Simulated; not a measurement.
# Er5C: the cost of one run

Method: DFT PBE, scalar-relativistic, plane waves, PAW; 4f electrons in the core of a trivalent norm-conserving potential.

1 further run of the same task is left out (it didn't finish).

### 1 The starting structure

Symmetry: F-43m, No. 216, cubic system. Conventional cell: a = 7.971 Å, b = 7.971 Å, c = 7.971 Å, α = 90.00°, β = 90.00°, γ = 90.00°. Around Er (site symmetry 3m) lie 9 Er at 2.80 to 3.30 Å and 3 C at 3.31 Å. Er (site symmetry -43m) has 12 Er at 3.30 Å and 4 C at 3.45 Å in its first shell of neighbours. Around C (site symmetry -43m) lie 16 Er at 3.31 to 3.45 Å.

Coordinates:

```cif
data_structure
_symmetry_space_group_name_H-M 'P 1'
_symmetry_Int_Tables_number 1
_cell_length_a 5.6365
_cell_length_b 5.6365
_cell_length_c 5.6365
_cell_angle_alpha 60.000
_cell_angle_beta 60.000
_cell_angle_gamma 60.000
_cell_volume 126.62
loop_
_atom_site_label
_atom_site_type_symbol
_atom_site_fract_x
_atom_site_fract_y
_atom_site_fract_z
_atom_site_occupancy
Er1 Er 0.37580 0.87259 0.37580 1
Er2 Er 0.37580 0.37580 0.37580 1
Er3 Er 0.75000 0.75000 0.75000 1
Er4 Er 0.87259 0.37580 0.37580 1
Er5 Er 0.37580 0.37580 0.87259 1
C1 C 0.00000 0.00000 0.00000 1
```

A structure generator made this guess: species swapped into a database cell of LuCu5 (F-43m, No. 216), with C on the Lu sites and Er on the Cu sites. Its size is a rough estimate.

### 2 Probe: one point on a coarse mesh

Input file input.yaml:

```yaml
crystal:
  lattice:
    - [0.0, 3.9856118, 3.9856118]
    - [3.9856118, 0.0, 3.9856118]
    - [3.9856118, 3.9856118, 0.0]
  atoms:
    - { symbol: Er, position: [0.3758018, 0.87259459, 0.3758018] }
    - { symbol: Er, position: [0.3758018, 0.3758018, 0.3758018] }
    - { symbol: Er, position: [0.75, 0.75, 0.75] }
    - { symbol: Er, position: [0.87259459, 0.3758018, 0.3758018] }
    - { symbol: Er, position: [0.3758018, 0.3758018, 0.87259459] }
    - { symbol: C, position: [0.0, 0.0, 0.0] }
basis:
  ecutwfc: 770
kpoints:
  mp_grid: { grid: [4, 4, 4] }
hamiltonian:
  xc: pbe
  pseudopotentials:
    kind: paw
    paw: { Er: "pseudopotentials/pbe/nc/lanthanide_3plus/Er.nc.paw" }
scf:
  occupations: { method: gaussian, width: 0.1 }
  lower_state_search: "off"
output:
  forces: true
  stress: true
  eigenvalues: true
```

Command:

```sh
$ dft run input.yaml --threads 1 --pin off --max-ram 2560MiB --backend cpu --events-out ev --progress --plain --runs-dir out
```

**Question.** How long does this run take on 1 thread of Arm Neoverse V1, shared host, and how much memory does it need?

About 8.1 s, with a peak of 0.4 GiB.
